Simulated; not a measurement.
# SrLu4Ir3: stability and properties of the best candidate, part 2 of 2

A search for SrLu4Ir3 left this cell lowest. How does it stand further tests, what are its properties?

DFT PBE, scalar-relativistic, plane waves, PAW. Earlier steps stand in the parts before.

**3. Point at V/V0 = 0.97**

input.yaml reads:

```yaml
crystal:
  lattice:
    - [4.5685768018, 0.0, 0.0]
    - [0.0, 4.5685768018, 0.0]
    - [0.0, 0.0, 9.2229872761]
  atoms:
    - { symbol: Sr, position: [0.5, 0.5, 0.5] }
    - { symbol: Lu, position: [0.0, 0.5, 0.1834589523] }
    - { symbol: Lu, position: [0.5, 0.0, 0.1834589523] }
    - { symbol: Lu, position: [0.0, 0.5, 0.8165410477] }
    - { symbol: Lu, position: [0.5, 0.0, 0.8165410477] }
    - { symbol: Ir, position: [0.5, 0.5, 0.0] }
    - { symbol: Ir, position: [0.0, 0.0, 0.3592255232] }
    - { symbol: Ir, position: [0.0, 0.0, 0.6407744768] }
basis:
  ecutwfc: 420
kpoints:
  mp_grid: { grid: [8, 8, 4] }
hamiltonian:
  xc: pbe
scf:
  occupations: { method: gaussian, width: 0.1 }
output:
  forces: true
  stress: true
  eigenvalues: true
relax:
  adjacent_minimum: "off"
  f_tol: 0.01
  max_steps: 30
  cell: { stress_tol: 0.1, fix: [volume] }
```

Run with:

```bash
$ dft run input.yaml --threads 1 --pin off --max-ram 2560MiB --backend cpu --events-out ev --progress --plain --runs-dir out
```

The program printed:

```text
Warning: RAYON_NUM_THREADS=4 ignored (pool sized by the plan → 1); use --threads N
[... 10 set-up lines as earlier in the session ...]
Crystal: 8 atoms, lattice volume = 192.501 Å³
Basis set: ecut = 420 eV, 3767 PW (Γ), exchange–correlation on 64×64×128 points (8 copies of the dense FFT grid, shifted against one another)
Bands: 97, of which v1, the nominal top of the filled ones, is band 81 counted from 1 (80 counted from 0)
[... 2 set-up lines as earlier in the session ...]
k-points: 45 of 256
[... 10 set-up lines as earlier in the session ...]
SCF iter   1: F=—  HF=-98285.186011 eV  |F-HF|=—  |Δ(HF+E_count)|=         —  Δρ=4.26e-3  dr2=6.09e-2  ethr=1.77e-3  ⟨swp⟩=9.5  Hψ=23221  notcnv=0  defer=4
preconditioner: auto → Kerker (q_TF=auto, 2.648 Å⁻¹)  [metal: Δε(μ)=0.014 eV  Ē_g=11.189 eV  σ=0.100 eV  W_gap=0.08  n_scr=54 (ndim 8)  ℏωp=30.2 eV  f_vac=0.008  D(μ)=4.88/eV (n_scr^D=38)]
SCF iter   2: F=—  HF=-98285.179032 eV  |F-HF|=—  |Δ(HF+E_count)|=   6.98e-3  Δρ=2.46e-3  dr2=2.73e-2  ethr=3.78e-5  ⟨swp⟩=2.3  Hψ=8857  notcnv=0  defer=48
SCF iter   3: F=—  HF=-98285.176452 eV  |F-HF|=—  |Δ(HF+E_count)|=   2.58e-3  Δρ=6.66e-4  dr2=1.74e-3  ethr=1.69e-5  ⟨swp⟩=2.0  Hψ=6003  notcnv=0  defer=48
SCF iter   4: F=—  HF=-98285.176889 eV  |F-HF|=—  |Δ(HF+E_count)|=   4.37e-4  Δρ=5.89e-4  dr2=6.12e-4  ethr=1.08e-6  ⟨swp⟩=3.0  Hψ=8735  notcnv=0  defer=48
SCF iter   5: F=—  HF=-98285.176084 eV  |F-HF|=—  |Δ(HF+E_count)|=   8.05e-4  Δρ=1.60e-4  dr2=5.88e-5  ethr=3.80e-7  ⟨swp⟩=3.0  Hψ=10151  notcnv=0  defer=48
SCF iter   6: F=—  HF=-98285.176506 eV  |F-HF|=—  |Δ(HF+E_count)|=   4.22e-4  Δρ=5.35e-5  dr2=6.27e-6  ethr=3.65e-8  ⟨swp⟩=2.7  Hψ=8839  notcnv=0  defer=51
SCF iter   7: F=—  HF=-98285.176507 eV  |F-HF|=—  |Δ(HF+E_count)|=   7.44e-7  Δρ=1.61e-5  dr2=1.33e-6  ethr=3.89e-9  ⟨swp⟩=2.0  Hψ=7177  notcnv=0  defer=51
SCF iter   8: F=—  HF=-98285.176507 eV  |F-HF|=—  |Δ(HF+E_count)|=   2.94e-9  Δρ=1.04e-5  dr2=5.42e-7  ethr=8.23e-10  ⟨swp⟩=2.0  Hψ=7134  notcnv=0  defer=51
SCF iter   9: F=-98285.176507 eV  HF=-98285.176507 eV  |F-HF|=3.37e-8  |Δ(HF+E_count)|=   4.30e-8  Δρ=6.41e-6  dr2=6.24e-8  ethr=6.21e-11  ⟨swp⟩=13.2  Hψ=34572  notcnv=0
SCF 1 converged in 9 iterations: F = -98285.176507 eV  dr2 = 6.24e-8
relax step   1: F+E_penalty+E_count = -98285.17650660 eV  Δ(F+E_penalty+E_count) = +0.000e0 eV  max|allowed force component| = 7.237e-2 eV/Å  Δτ_max = 0.0000 Å  P = +2.808 GPa  Ω = 192.501 Å³  fix = [volume]  reactions: volume +2.808 GPa  (9 SCF iters, dr2 threshold 1.00e-7 eV, accepted)
Basis set: ecut = 420 eV, 3743 PW (Γ), exchange–correlation on 64×64×128 points (8 copies of the dense FFT grid, shifted against one another)
Initial density: handed on by an earlier stage of this run
Initial wavefunctions: those handed on with the density
iter 1 solved again at ethr=2.41e-6 eV; its pass at ethr=3.10e-3 eV (dr2=3.87e-3 eV) is discarded
SCF iter   1: F=—  HF=-98285.176655 eV  |F-HF|=—  |Δ(HF+E_count)|=         —  Δρ=8.36e-4  dr2=3.38e-3  ethr=2.41e-6  ⟨swp⟩=3.0  Hψ=25299  notcnv=0
preconditioner: auto → Kerker (q_TF=auto, 2.648 Å⁻¹)  [metal: Δε(μ)=0.009 eV  Ē_g=11.172 eV  σ=0.100 eV  W_gap=0.05  n_scr=54 (ndim 8)  ℏωp=30.2 eV  f_vac=0.006  D(μ)=5.07/eV (n_scr^D=38)]
SCF iter   2: F=—  HF=-98285.176351 eV  |F-HF|=—  |Δ(HF+E_count)|=   3.04e-4  Δρ=4.66e-4  dr2=1.34e-3  ethr=2.10e-6  ⟨swp⟩=1.0  Hψ=4367  notcnv=0
SCF iter   3: F=—  HF=-98285.176226 eV  |F-HF|=—  |Δ(HF+E_count)|=   1.26e-4  Δρ=2.00e-4  dr2=6.51e-5  ethr=8.29e-7  ⟨swp⟩=2.0  Hψ=7780  notcnv=0
SCF iter   4: F=—  HF=-98285.176659 eV  |F-HF|=—  |Δ(HF+E_count)|=   4.33e-4  Δρ=1.74e-4  dr2=8.21e-5  ethr=4.04e-8  ⟨swp⟩=3.0  Hψ=11160  notcnv=0
SCF iter   5: F=—  HF=-98285.176634 eV  |F-HF|=—  |Δ(HF+E_count)|=   2.46e-5  Δρ=1.04e-4  dr2=2.63e-5  ethr=4.04e-8  ⟨swp⟩=3.0  Hψ=8493  notcnv=0
SCF iter   6: F=—  HF=-98285.176628 eV  |F-HF|=—  |Δ(HF+E_count)|=   6.44e-6  Δρ=2.35e-5  dr2=1.85e-6  ethr=1.63e-8  ⟨swp⟩=2.0  Hψ=8019  notcnv=0
SCF iter   7: F=-98285.176628 eV  HF=-98285.176628 eV  |F-HF|=5.52e-8  |Δ(HF+E_count)|=   8.23e-8  Δρ=9.16e-6  dr2=1.54e-7  ethr=2.03e-10  ⟨swp⟩=8.3  Hψ=31716  notcnv=0
SCF 2 converged in 7 iterations: F = -98285.176628 eV  dr2 = 1.54e-7
relax step   2: F+E_penalty+E_count = -98285.17662770 eV  Δ(F+E_penalty+E_count) = -1.211e-4 eV  max|allowed force component| = 6.743e-2 eV/Å  Δτ_max = 0.0100 Å  P = +2.711 GPa  Ω = 192.501 Å³  energy of the carried Pulay correction = -7.251e-17 eV  fix = [volume]  reactions: volume +2.711 GPa  (7 SCF iters, dr2 threshold 3.27e-7 eV, accepted)
Basis set: ecut = 420 eV, 3751 PW (Γ), exchange–correlation on 64×64×128 points (8 copies of the dense FFT grid, shifted against one another)
iter 1 solved again at ethr=6.68e-7 eV; its pass at ethr=3.10e-3 eV (dr2=1.08e-3 eV) is discarded
SCF iter   1: F=—  HF=-98285.177199 eV  |F-HF|=—  |Δ(HF+E_count)|=         —  Δρ=4.32e-4  dr2=1.00e-3  ethr=6.68e-7  ⟨swp⟩=3.0  Hψ=24234  notcnv=0
preconditioner: auto → Kerker (q_TF=auto, 2.648 Å⁻¹)  [metal: Δε(μ)=0.008 eV  Ē_g=11.173 eV  σ=0.100 eV  W_gap=0.04  n_scr=54 (ndim 8)  ℏωp=30.2 eV  f_vac=0.006  D(μ)=5.13/eV (n_scr^D=38)]
SCF iter   2: F=—  HF=-98285.177109 eV  |F-HF|=—  |Δ(HF+E_count)|=   9.00e-5  Δρ=2.38e-4  dr2=4.05e-4  ethr=6.21e-7  ⟨swp⟩=1.0  Hψ=4366  notcnv=0
SCF iter   3: F=—  HF=-98285.177065 eV  |F-HF|=—  |Δ(HF+E_count)|=   4.47e-5  Δρ=1.09e-4  dr2=1.87e-5  ethr=2.52e-7  ⟨swp⟩=2.2  Hψ=7613  notcnv=0
SCF iter   4: F=—  HF=-98285.177498 eV  |F-HF|=—  |Δ(HF+E_count)|=   4.34e-4  Δρ=9.67e-5  dr2=2.44e-5  ethr=1.16e-8  ⟨swp⟩=3.0  Hψ=11136  notcnv=0
SCF iter   5: F=—  HF=-98285.177486 eV  |F-HF|=—  |Δ(HF+E_count)|=   1.18e-5  Δρ=5.79e-5  dr2=8.17e-6  ethr=1.16e-8  ⟨swp⟩=3.0  Hψ=9045  notcnv=0
SCF iter   6: F=—  HF=-98285.177485 eV  |F-HF|=—  |Δ(HF+E_count)|=   1.44e-6  Δρ=9.72e-6  dr2=3.72e-7  ethr=5.07e-9  ⟨swp⟩=2.0  Hψ=7833  notcnv=0
SCF iter   7: F=-98285.177485 eV  HF=-98285.177485 eV  |F-HF|=1.28e-8  |Δ(HF+E_count)|=   2.94e-8  Δρ=3.22e-6  dr2=3.31e-8  ethr=1.76e-10  ⟨swp⟩=9.3  Hψ=27306  notcnv=0
SCF 3 converged in 7 iterations: F = -98285.177485 eV  dr2 = 3.31e-8
relax step   3: F+E_penalty+E_count = -98285.17748497 eV  Δ(F+E_penalty+E_count) = -8.573e-4 eV  max|allowed force component| = 1.412e-3 eV/Å  Δτ_max = 0.0047 Å  P = +2.758 GPa  Ω = 192.501 Å³  energy of the carried Pulay correction = +2.072e-17 eV  fix = [volume]  reactions: volume +2.758 GPa  (7 SCF iters, dr2 threshold 2.84e-7 eV, accepted)
Initial wavefunctions: pseudopotential atomic-orbital guess (no wavefunctions were taken with the density)
iter 1 solved again at ethr=1.67e-7 eV; its pass at ethr=3.10e-3 eV (dr2=2.68e-4 eV) is discarded
SCF iter   1: F=—  HF=-98285.177014 eV  |F-HF|=—  |Δ(HF+E_count)|=         —  Δρ=5.31e-5  dr2=1.49e-7  ethr=1.67e-7  ⟨swp⟩=5.9  Hψ=41805  notcnv=0
eigensolver tolerance schedule: the retry pair's looser diagonalisation over-reported the residual by 1799.80 of it (diagonalisation noise at 0.11 of the residual, at the tolerance the schedule requests for it); recorded, not acted on — ethr = c·dr2/N_el stays at c = 1.0e-1
preconditioner: auto → Kerker (q_TF=auto, 2.648 Å⁻¹)  [metal: Δε(μ)=0.009 eV  Ē_g=11.173 eV  σ=0.100 eV  W_gap=0.05  n_scr=54 (ndim 8)  ℏωp=30.2 eV  f_vac=0.007  D(μ)=5.16/eV (n_scr^D=38)]
SCF iter   2: F=—  HF=-98285.177459 eV  |F-HF|=—  |Δ(HF+E_count)|=   4.45e-4  Δρ=2.70e-5  dr2=5.14e-8  ethr=9.26e-11  ⟨swp⟩=4.7  Hψ=16389  notcnv=0
SCF iter   3: F=—  HF=-98285.177469 eV  |F-HF|=—  |Δ(HF+E_count)|=   1.02e-5  Δρ=1.31e-6  dr2=8.19e-9  ethr=3.19e-11  ⟨swp⟩=2.0  Hψ=7017  notcnv=0
SCF iter   4: F=—  HF=-98285.177469 eV  |F-HF|=—  |Δ(HF+E_count)|=   2.44e-9  Δρ=9.88e-7  dr2=4.98e-9  ethr=5.09e-12  ⟨swp⟩=3.3  Hψ=9360  notcnv=0
SCF iter   5: F=—  HF=-98285.177469 eV  |F-HF|=—  |Δ(HF+E_count)|=  7.57e-10  Δρ=6.04e-7  dr2=2.74e-9  ethr=3.09e-12  ⟨swp⟩=2.0  Hψ=5760  notcnv=0
SCF iter   6: F=—  HF=-98285.177469 eV  |F-HF|=—  |Δ(HF+E_count)|=  4.22e-10  Δρ=3.56e-7  dr2=3.90e-10  ethr=1.70e-12  ⟨swp⟩=2.0  Hψ=6307  notcnv=0
SCF iter   7: F=-98285.177469 eV  HF=-98285.177469 eV  |F-HF|=2.91e-11  |Δ(HF+E_count)|=  4.37e-11  Δρ=1.98e-7  dr2=6.82e-11  ethr=1.00e-12  ⟨swp⟩=7.9  Hψ=24446  notcnv=0
SCF 4 converged in 7 iterations: F = -98285.177469 eV  dr2 = 6.82e-11
relax step   4: F+E_penalty+E_count = -98285.17746929 eV  Δ(F+E_penalty+E_count) = +1.567e-5 eV  max|allowed force component| = 1.427e-3 eV/Å  Δτ_max = 0.0000 Å  P = +2.758 GPa  Ω = 192.501 Å³  fix = [volume]  reactions: volume +2.758 GPa  stress off target by 7.08e-4 GPa on what of the cell is left free  SCF on the basis re-selected at this cell (its energy is not comparable with the rows above)  (7 SCF iters)
basis re-selected at this cell: Δ(F+E_penalty+E_count) = +1.567e-5 eV, ΔP = -0.000 GPa vs the last step (what re-selecting the basis moved, of the pressure what is left beyond the Pulay correction that the steps carried, after the strain that the cell walked since its last selection, with what the two solves' SCF thresholds leave and, on support functions, any second-order correction that the steps lacked; it is no measure of the basis error at this ecutwfc). This SCF's stress stands 7.08e-4 GPa from its target on what of the cell is left free (relax.cell.stress_tol is 1.00e-1 GPa) and its largest allowed force component is 1.43e-3 eV/Å (relax.f_tol is 1.00e-2 eV/Å): within both
SCF converged after 7 iterations
Free energy (F): -98285.177469 eV
Harris-Foulkes:  -98285.177469 eV  (|F-HF|=2.91e-11)
Internal energy: -98285.151650 eV  (E = F + TS)
E sigma→0 (E₀):  -98285.164560 eV
Entropy (-TS):   -0.025819 eV (-3.227 meV/atom)
Fermi energy:    14.979165 eV
--- Per-component energies (eV) ---
  E_band       = -598.535772
  E_kinetic    = 3798.047739
  E_local      = -35557.181584  (includes V_loc(G=0)·N_el)
  E_nonlocal   = 2734.902882
  E_hartree    = 14930.723943
  E_xc         = -1852.944866
  E_vxc        = -2099.255495  (∫ρ·V_xc dr)
  E_paw        = -59866.420782  (= ΣΔE_a)
  E_vpaw       = 663.501852  (= ΣTr[D̂ρ^β])
  E_aug_tail   = 0.000340  (compensation charges beyond the density's cutoff)
  E_ewald      = -22472.279324
  E_smearing   = -0.025819  (= −TS)
  E_closure    = 0.000000  (closes the sum)
  Σ components = -98285.177469   (vs F -98285.177469, Δ=0.00e0)
--- Forces (eV/Å), atoms counted from 1 ---
  atom   1  Sr     0.00000000     0.00000000     0.00000000
  atom   2  Lu     0.00000000     0.00000000    -0.00142721
  atom   3  Lu     0.00000000     0.00000000    -0.00142721
  atom   4  Lu     0.00000000     0.00000000     0.00142721
  atom   5  Lu     0.00000000     0.00000000     0.00142721
  atom   6  Ir    -0.00000000     0.00000000     0.00000000
  atom   7  Ir     0.00000000     0.00000000     0.00082164
  atom   8  Ir     0.00000000     0.00000000    -0.00082164
  max |Σ_I F_I| component: 2.08e-17 eV/Å
--- Stress (GPa, compression-positive) ---
        2.757265       0.000000       0.000000
        0.000000       2.757265       0.000000
        0.000000       0.000000       2.758327
  P = ⅓ Tr σ = 2.7576 GPa (27.576 kbar)
--- Band table (eV; the first three rows and the last of 45) ---
  k-point 0: bands = ["-76.4977", "-76.1305", "-76.1098", "-40.6457", "-40.6401", "-40.5952", "-40.5887", "-33.4584", "-33.4086", "-33.4086", "-33.2491", "-33.0253", "-33.0253", "-32.9916", "-32.9916", "-32.9173", "-20.2063", "-11.5992", "-11.5992", "-11.5925", "-11.5925", "-11.5280", "-11.4042", "-11.3468", "-11.2424", "-11.1376", "-11.1376", "-11.1275", "-11.1275", "-2.3461", "-2.1897", "-2.1897", "8.3887", "10.4172", "10.4537", "10.4765", "10.5362", "10.5429", "10.5456", "10.5456", "10.5553", "10.5553", "10.5636", "10.5709", "10.5709", "10.5779", "10.5797", "10.5797", "10.5963", "10.5999", "10.5999", "10.6002", "10.6103", "10.6103", "10.6274", "10.6274", "10.6394", "10.6428", "10.6441", "10.6441", "10.6471", "10.7104", "10.7153", "11.5142", "11.6963", "11.7485", "12.1106", "12.3902", "12.3902", "12.4738", "12.4738", "12.6242", "13.0322", "13.1123", "13.1210", "13.1507", "13.6731", "13.8434", "13.8434", "14.3234", "15.1848", "15.1848", "16.4734", "16.7383", "16.8301", "16.8301", "17.1228", "17.7396", "17.7396", "18.1125", "18.6249", "18.9309", "19.1152", "19.1152", "19.3226", "20.2925", "20.2925"]
  k-point 1: bands = ["-76.4977", "-76.1305", "-76.1098", "-40.6457", "-40.6401", "-40.5952", "-40.5887", "-33.4584", "-33.4086", "-33.4086", "-33.2491", "-33.0253", "-33.0253", "-32.9916", "-32.9916", "-32.9173", "-20.2063", "-11.5992", "-11.5992", "-11.5925", "-11.5925", "-11.5284", "-11.4041", "-11.3464", "-11.2425", "-11.1376", "-11.1376", "-11.1275", "-11.1275", "-2.3464", "-2.1897", "-2.1897", "8.5298", "9.7537", "10.4783", "10.5117", "10.5336", "10.5454", "10.5454", "10.5471", "10.5532", "10.5532", "10.5588", "10.5699", "10.5699", "10.5819", "10.5819", "10.5832", "10.5937", "10.6003", "10.6009", "10.6009", "10.6105", "10.6105", "10.6146", "10.6275", "10.6275", "10.6394", "10.6428", "10.6441", "10.6441", "10.6469", "11.2830", "11.6670", "11.7833", "11.8209", "12.1578", "12.3750", "12.3750", "12.4615", "12.5104", "12.5104", "12.8216", "12.9611", "13.1937", "13.2461", "13.4319", "13.7482", "13.7482", "14.5414", "15.3519", "15.3519", "16.3687", "16.7456", "16.7456", "16.9885", "17.2016", "17.6696", "17.6696", "18.1261", "18.5754", "18.7629", "19.1401", "19.1552", "19.1552", "20.3980", "20.3980"]
  k-point 2: bands = ["-76.4977", "-76.1305", "-76.1098", "-40.6457", "-40.6401", "-40.5952", "-40.5887", "-33.4585", "-33.4086", "-33.4086", "-33.2491", "-33.0253", "-33.0253", "-32.9916", "-32.9916", "-32.9173", "-20.2063", "-11.5991", "-11.5991", "-11.5926", "-11.5926", "-11.5288", "-11.4040", "-11.3459", "-11.2426", "-11.1376", "-11.1376", "-11.1276", "-11.1276", "-2.3467", "-2.1897", "-2.1897", "8.7929", "9.2594", "10.4802", "10.5144", "10.5308", "10.5451", "10.5451", "10.5512", "10.5512", "10.5517", "10.5568", "10.5695", "10.5695", "10.5833", "10.5833", "10.5869", "10.5906", "10.6004", "10.6020", "10.6020", "10.6070", "10.6107", "10.6107", "10.6275", "10.6275", "10.6394", "10.6428", "10.6441", "10.6441", "10.6468", "11.5368", "11.5514", "11.9352", "12.2231", "12.2803", "12.3656", "12.3656", "12.5041", "12.5186", "12.5429", "12.5429", "12.6593", "12.9061", "13.2518", "13.5591", "13.6625", "13.6625", "14.6768", "15.5274", "15.5274", "16.2779", "16.6521", "16.6521", "17.2492", "17.2652", "17.5710", "17.5710", "18.1413", "18.4952", "18.6479", "19.0057", "19.2933", "19.2933", "20.3176", "20.3176"]
  k-point 44: bands = ["-76.4977", "-76.1305", "-76.1098", "-40.6214", "-40.6214", "-40.6140", "-40.6140", "-33.4613", "-33.4069", "-33.4069", "-33.2508", "-33.0243", "-33.0243", "-32.9905", "-32.9905", "-32.9191", "-20.2022", "-11.7345", "-11.6864", "-11.6183", "-11.5968", "-11.4462", "-11.4462", "-11.2938", "-11.2938", "-11.1518", "-11.1317", "-11.0515", "-11.0388", "-2.3325", "-2.2462", "-2.2462", "10.4511", "10.4745", "10.4745", "10.4754", "10.4918", "10.5045", "10.5209", "10.5397", "10.5397", "10.5399", "10.5405", "10.5513", "10.5513", "10.5536", "10.5600", "10.5812", "10.5812", "10.6078", "10.6129", "10.6129", "10.6139", "10.6205", "10.6341", "10.6341", "10.6547", "10.6610", "10.6631", "10.6643", "10.9742", "11.5394", "11.5394", "11.5884", "11.7241", "12.1281", "12.1666", "12.1666", "12.3138", "12.3138", "12.5076", "12.5527", "12.6508", "13.2613", "13.3099", "13.3849", "13.5690", "14.4813", "14.4813", "14.7722", "14.7722", "14.7819", "15.9528", "16.5374", "16.5374", "16.7380", "16.7380", "16.9682", "17.0976", "17.4012", "17.5089", "17.6700", "17.6700", "18.4460", "19.3506", "19.3506", "19.9071"]
--- Relaxed structure (3 steps of the walk, 3 accepted, 1 SCFs on fresh bases) ---
  F+E_penalty+E_count = -98285.17746929 eV   max|allowed force component| = 1.427e-3 eV/Å   (the final SCF, on the basis selected at the relaxed cell)
  cell:  # Å, volume = 192.5012 Å³
    - [4.562565101854051, -3.809637045278807e-35, 0.0]
    - [-3.809637045278807e-35, 4.562565101854051, 0.0]
    - [0.0, 0.0, 9.2473079636846]
  atoms:
    - { symbol: Sr, position: [0.5, 0.5, 0.49999999999999994] }
    - { symbol: Lu, position: [4.457720754518619e-37, 0.5, 0.1833409941480062] }
    - { symbol: Lu, position: [0.5, -4.695723161325521e-37, 0.1833409941480062] }
    - { symbol: Lu, position: [-2.1291566662996513e-37, 0.5, 0.8166590058519937] }
    - { symbol: Lu, position: [0.5, -1.6081243703169577e-37, 0.8166590058519937] }
    - { symbol: Ir, position: [0.5, 0.5, 0.0] }
    - { symbol: Ir, position: [1.1642820441094792e-37, -1.4022844509163895e-37, 0.3597941366333984] }
    - { symbol: Ir, position: [1.1642820441094792e-37, 2.44434904288178e-38, 0.6402058633666016] }
```

Run time: 6.9 min. Hardware: 1 thread of Intel Xeon at 2.50GHz (Skylake/Cascade Lake), shared host; peak memory 0.88 GiB.

Relaxation path:

```
step  E - E(step 1) (eV/cell)  largest force component (eV/Å)  pressure (GPa)  volume (Å³)
   1                   0.0000                          0.0724            2.81       192.50
   2                  -0.0001                          0.0674            2.71       192.50
   3                  -0.0010                          0.0014            2.76       192.50
   4                  -0.0010                          0.0014            2.76       192.50
```

Step 1 is the start. Step 4 repeats the geometry before it on a plane-wave basis chosen anew for that cell, so its energy need not be comparable with the rows above.

|  | before | after | change |
| --- | --- | --- | --- |
| a (Å) | 4.569 | 4.563 | -0.1 % |
| b (Å) | 4.569 | 4.563 | -0.1 % |
| c (Å) | 9.223 | 9.247 | +0.3 % |
| volume (Å³/atom) | 24.06 | 24.06 | 0.0 % |
| shortest distance (Å) | 2.597 | 2.593 | -0.1 % |
| space group (0.01 Å) | P4/mmm | P4/mmm | same |

Forces and stress were held to the start's 16 operations: a distortion of lower symmetry was not tested.

**4. Powder pattern**

Computed from the final cell, indexed on its conventional cell:

Cu Kα1 powder pattern (kinematic, no thermal factors).
```csv
2θ (°),relative intensity,assignment
19.04,9,0 0 2
19.22,3,1 0 0
21.47,46,1 0 1
27.18,28,1 0 2
28.72,2,0 0 3
28.97,34,1 1 1
33.50,60,1 1 2
34.79,6,1 0 3
39.00,81,2 0 0
40.05,100,1 1 3
40.23,2,2 0 1
43.48,26,1 0 4
43.74,5,2 0 2
44.95,14,2 1 1
48.18,12,2 1 2
48.83,8,0 0 5
49.15,2,2 0 3
53.24,4,2 1 3
56.34,28,2 2 0
56.85,5,1 1 5
59.48,7,0 0 6
59.82,20,2 1 4
60.03,2,2 2 2
60.99,3,3 0 1
63.65,3,3 0 2
64.19,14,2 0 5
64.45,1,2 2 3
64.58,7,3 1 1
67.16,16,3 1 2
71.35,38,3 1 3
73.44,16,2 0 6
73.75,6,3 0 4
74.07,3,1 0 7
74.81,3,3 2 1
77.23,3,3 2 2
77.73,8,2 2 5
81.22,1,3 2 3
83.77,9,4 0 0
83.84,2,2 0 7
84.20,3,3 1 5
86.44,11,2 2 6
86.73,8,3 2 4
87.04,5,2 1 7
87.75,2,4 1 1
89.22,14,1 1 8
```

**5. Summary of results**

The summary covers parts 1 to 2.

| quantity | value |
| --- | --- |
| lowest cell found | space group P4/mmm (No. 123), a = 4.615 Å, b = 4.615 Å, c = 9.317 Å, α = 90.00°, β = 90.00°, γ = 90.00° |
| volume | 24.81 Å³/atom |
| energy over the elements | -0.67 eV/atom |
| gap | none (metal) |
| states at the Fermi level | 5.18 per eV per cell |
| Bader charges | Sr +1.32, Lu +1.30, Ir -2.59 to -1.97 e |

**Reading.** No phonon check of the final cell was finished. It comes out metallic. Of the projected weight within 0.25 eV of the Fermi level, the largest part is Lu 5d (55 %) and Ir 5d (24 %). Bader charges reach 2.6 e, so charge transfer in this metal is strong. The energy over the elements is uncorrected, from the elements' standard structures. It lies below the elements, which doesn't yet make it stable: competing phases were not computed in this session. It is the lowest found among small cells, not a proven ground state. These runs have no spin-orbit coupling; with Ir, Lu it would split and shift bands.
